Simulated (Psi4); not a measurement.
**PBE0/def2-SVP run of SiH2O2F2 (SMILES O[Si](O)(F)F)**

What is the vertical singlet–triplet gap of SiH2O2F2 at PBE0/def2-SVP? The job is set up through a Python script.

The results are computed with Psi4 1.11.

2 further runs of the same task are left out: 2 set aside as unsound or not needed.

### 1 Starting point

SiH2O2F2 has 7 atoms, charge 0, and is taken as a singlet. As SMILES, `O[Si](O)(F)F`. Geometry: relaxed at PBE0-D4/def2-TZVP. This is one conformer, not always the lowest.

Bond lengths: O1–Si2 1.609 Å, Si2–O3 1.609 Å, Si2–F4 1.583 Å, Si2–F5 1.583 Å, O1–H6 0.957 Å, O3–H7 0.957 Å. Angles: O1–Si2–O3 107.3°, O1–Si2–F4 112.2°, O1–Si2–F5 110.1°, O3–Si2–F4 110.1°, O3–Si2–F5 112.2°, F4–Si2–F5 104.9°, Si2–O1–H6 118.9°, Si2–O3–H7 118.9°.

### 2 Energy and forces at PBE0/def2-SVP

run.py

```python
import psi4

psi4.set_memory('1600 MB')
psi4.set_num_threads(1)
psi4.set_output_file('run.log', False)

molecule = psi4.geometry("""
0 1
O
Si 1 1.609307
O 2 1.609283 1 107.33654
F 2 1.582858 3 110.12256 1 -122.45164
F 2 1.582839 4 104.8519 3 120.94929
H 1 0.957413 2 118.90297 5 32.84496
H 3 0.9573 2 118.91056 5 -83.57528
symmetry c1
""")

psi4.set_options({
    'basis': 'def2-SVP',
    'puream': True,
    'e_convergence': 1e-09,
    'd_convergence': 1e-08,
    'scf_type': 'pk',
    'dft_radial_points': 99,
    'dft_spherical_points': 590,
})

energy_value, wavefunction = psi4.gradient("pbe0", molecule=molecule, return_wfn=True)
psi4.oeprop(wavefunction, "WIBERG_LOWDIN_INDICES", "LOWDIN_CHARGES", "QUADRUPOLE")
print('gradient / Eh bohr^-1')
print(energy_value.np.round(6))
print(f'energy = {wavefunction.energy():.10f} Eh')
```

The run is started by

```console
python run.py
```

run.log:

```text
[...]
  Running in c1 symmetry.
[...]
  Nuclear repulsion =  270.470007934014006
[...]
  Multiplicity = 1
[...]
  Nalpha       = 25
  Nbeta        = 25
[...]
    Number of basis functions: 84
[...]
   @RKS iter   1:  -639.93097814972748   -2.92615e-01   1.06871e-02 DIIS/ADIIS
[...]
   @RKS iter  11:  -640.21440335741238   -7.95808e-13   1.75422e-09 DIIS
[...]
    Orbital Energies [Eh]
    ---------------------
    Doubly Occupied:
       1A    -66.351857     2A    -24.770341     3A    -24.770270
       4A    -19.231372     5A    -19.231335     6A     -5.429693
       7A     -3.768903     8A     -3.768775     9A     -3.767037
      10A     -1.220663    11A     -1.197167    12A     -1.052095
      13A     -1.034211    14A     -0.626213    15A     -0.551310
      16A     -0.544292    17A     -0.515596    18A     -0.479883
      19A     -0.472774    20A     -0.453876    21A     -0.438138
      22A     -0.402610    23A     -0.389351    24A     -0.370915
      25A     -0.363184
[...]
  @RKS Final Energy:  -640.21440335741238
   => Energetics <=
    Nuclear Repulsion Energy =            270.4700079340140064
    One-Electron Energy =               -1426.9174871618195084
    Two-Electron Energy =                 561.3203117572576275
    DFT Exchange-Correlation Energy =     -45.0872358868643559
    Empirical Dispersion Energy =           0.0000000000000000
    VV10 Nonlocal Energy =                  0.0000000000000000
    Total Energy =                       -640.2144033574123796
[...]
  -Total Gradient:
     Atom            X                  Y                   Z
    ------   -----------------  -----------------  -----------------
       1       -0.000841957216     0.001463800507     0.011000577455
       2       -0.000021982745     0.009122232886     0.006727562386
       3        0.000899020184     0.010918333003    -0.001778649839
       4       -0.015804237564    -0.009714000435    -0.007860410453
       5        0.015813836441    -0.010397024493    -0.006936638614
       6        0.001082956626    -0.002319978210     0.001640841957
       7       -0.001127016795     0.000901050175    -0.002811463038
[...]
 Multipole Moments:
 ------------------------------------------------------------------------------------
     Multipole            Electronic (a.u.)      Nuclear  (a.u.)        Total (a.u.)
 ------------------------------------------------------------------------------------
 L = 1.  Multiply by 2.5417464519 to convert [e a0] to [Debye]
 Dipole X            :         -0.0000366            0.0000218           -0.0000148
 Dipole Y            :          2.4974759           -2.4029681            0.0945078
 Dipole Z            :          1.8368246           -1.7672417            0.0695828
 Magnitude           :                                                    0.1173605
 L = 2.  Multiply by 1.3450342976 to convert [e a0^2] to [Debye ang]
 Quadrupole XX       :       -128.1388086          101.9649782          -26.1738304
 Quadrupole XY       :          3.4218109           -4.7619230           -1.3401121
[...]
```

On the terminal:

```text
gradient / Eh bohr^-1
[[-8.4200e-04  1.4640e-03  1.1001e-02]
 [-2.2000e-05  9.1220e-03  6.7280e-03]
 [ 8.9900e-04  1.0918e-02 -1.7790e-03]
 [-1.5804e-02 -9.7140e-03 -7.8600e-03]
 [ 1.5814e-02 -1.0397e-02 -6.9370e-03]
 [ 1.0830e-03 -2.3200e-03  1.6410e-03]
 [-1.1270e-03  9.0100e-04 -2.8110e-03]]
energy = -640.2144033574 Eh
```

Run time: 9.3 s. Hardware: 1 thread of AMD EPYC 9R45 (Zen 5), shared host; peak memory 1 GiB.

### 3 The triplet, same level

job.py

```python
import psi4

psi4.set_memory(1600000000)
psi4.set_num_threads(1)
psi4.set_output_file('psi4.out', False)

geom = psi4.geometry("""
0 3
O
Si 1 1.609307
O 2 1.609283 1 107.33654
F 2 1.582858 3 110.12256 1 -122.45164
F 2 1.582839 4 104.8519 3 120.94929
H 1 0.957413 2 118.90297 5 32.84496
H 3 0.9573 2 118.91056 5 -83.57528
symmetry c1
""")

options = {'basis': 'def2-SVP', 'reference': 'uks', 'puream': True, 'e_convergence': 1e-09, 'd_convergence': 1e-08, 'scf_type': 'pk', 'dft_radial_points': 99, 'dft_spherical_points': 590, 'maxiter': 100}
psi4.set_options(options)

result, w = psi4.gradient("pbe0", return_wfn=True)
print('gradient / Eh bohr^-1')
print(result.np.round(6))
print(f'energy = {w.energy():.10f} Eh')
for k, v in sorted(psi4.core.scalar_variables().items()):
    print(f'{k:45s} {v:18.10f}')
```

The run is started by

```console
python job.py
```

psi4.out, shortened:

```text
[...]
  Running in c1 symmetry.
[...]
  Nuclear repulsion =  270.470007934014006
[...]
  Multiplicity = 3
[...]
  Nalpha       = 26
  Nbeta        = 24
[...]
    Number of basis functions: 84
[...]
   @UKS iter   1:  -639.70479418983120   -6.64314e-02   8.23025e-03 DIIS/ADIIS
[...]
   @UKS iter  20:  -639.89029391030124   -3.18323e-12   6.72040e-09 DIIS
[...]
   @S^2 Observed:                2.008496712E+00
[...]
  @UKS Final Energy:  -639.89029391030124
   => Energetics <=
    Nuclear Repulsion Energy =            270.4700079340140064
    One-Electron Energy =               -1424.4257883000302627
    Two-Electron Energy =                 559.0372524035127526
    DFT Exchange-Correlation Energy =     -44.9717659477976355
    Empirical Dispersion Energy =           0.0000000000000000
    VV10 Nonlocal Energy =                  0.0000000000000000
    Total Energy =                       -639.8902939103012386
[...]
 Multipole Moments:
 ------------------------------------------------------------------------------------
     Multipole            Electronic (a.u.)      Nuclear  (a.u.)        Total (a.u.)
 ------------------------------------------------------------------------------------
 L = 1.  Multiply by 2.5417464519 to convert [e a0] to [Debye]
 Dipole X            :         -0.0003306            0.0000218           -0.0003087
 Dipole Y            :          2.1877203           -2.4029681           -0.2152478
 Dipole Z            :          1.6077848           -1.7672417           -0.1594569
 Magnitude           :                                                    0.2678772
[...]
  -Total Gradient:
     Atom            X                  Y                   Z
    ------   -----------------  -----------------  -----------------
       1       -0.013017489763     0.054991334999     0.033253076681
       2       -0.000003440291    -0.042231679329    -0.030957613705
       3        0.013115429282     0.048176764260     0.042756274218
       4       -0.019179076447    -0.011165158456    -0.006503029475
       5        0.019191167784    -0.009554937813    -0.008726350990
       6        0.017547553284    -0.058459832656     0.037269974979
       7       -0.017653542410     0.018217859613    -0.067110560879
[...]
```

The script printed:

```text
gradient / Eh bohr^-1
[[-1.3017e-02  5.4991e-02  3.3253e-02]
 [-3.0000e-06 -4.2232e-02 -3.0958e-02]
 [ 1.3115e-02  4.8177e-02  4.2756e-02]
 [-1.9179e-02 -1.1165e-02 -6.5030e-03]
 [ 1.9191e-02 -9.5550e-03 -8.7260e-03]
 [ 1.7548e-02 -5.8460e-02  3.7270e-02]
 [-1.7654e-02  1.8218e-02 -6.7111e-02]]
energy = -639.8902939103 Eh
CURRENT ENERGY                                   -639.8902939103
CURRENT REFERENCE ENERGY                         -639.8902939103
DD SOLVATION ENERGY                                 0.0000000000
DFT FUNCTIONAL TOTAL ENERGY                      -639.8902939103
DFT TOTAL ENERGY                                 -639.8902939103
DFT VV10 ENERGY                                     0.0000000000
DFT XC ENERGY                                     -44.9717659478
GRID ELECTRONS ALPHA                               26.0000003273
GRID ELECTRONS BETA                                24.0000006080
GRID ELECTRONS TOTAL                               50.0000009353
NUCLEAR REPULSION ENERGY                          270.4700079340
ONE-ELECTRON ENERGY                             -1424.4257883000
PCM POLARIZATION ENERGY                             0.0000000000
PE ENERGY                                           0.0000000000
SCF ITERATION ENERGY                             -639.8902939103
SCF ITERATIONS                                     20.0000000000
SCF TOTAL ENERGY                                 -639.8902939103
TWO-ELECTRON ENERGY                               559.0372524035
XC GRID RADIAL POINTS                              99.0000000000
XC GRID SPHERICAL POINTS                          590.0000000000
XC GRID TOTAL POINTS                           390792.0000000000
```

Run time: 20 s. Hardware: 1 thread of AMD EPYC 9R45 (Zen 5), shared host; peak memory 1 GiB.

### 4 What came out

At PBE0/def2-SVP:

| quantity | value |
| --- | --- |
| singlet: total energy | -640.21440 Eh |
| singlet: dipole moment | 0.30 D |
| singlet: HOMO energy | -9.88 eV |
| singlet: LUMO energy | 0.85 eV |
| singlet: HOMO–LUMO gap | 10.74 eV |
| singlet: largest force on an atom | 1.036 eV/Å |
| triplet: total energy | -639.89029 Eh |
| triplet: dipole moment | 0.68 D |
| triplet: HOMO energy (highest over α and β) | -1.83 eV |
| triplet: ⟨S²⟩ | 2.008 |
| triplet: largest force on an atom | 3.689 eV/Å |
| vertical energy of the triplet above the singlet | 8.819 eV |

At this shape the triplet lies 8.82 eV (203 kcal/mol) above the singlet. The largest force (singlet) is 1.04 eV/Å: the shape isn't a stationary point for this species at this level.
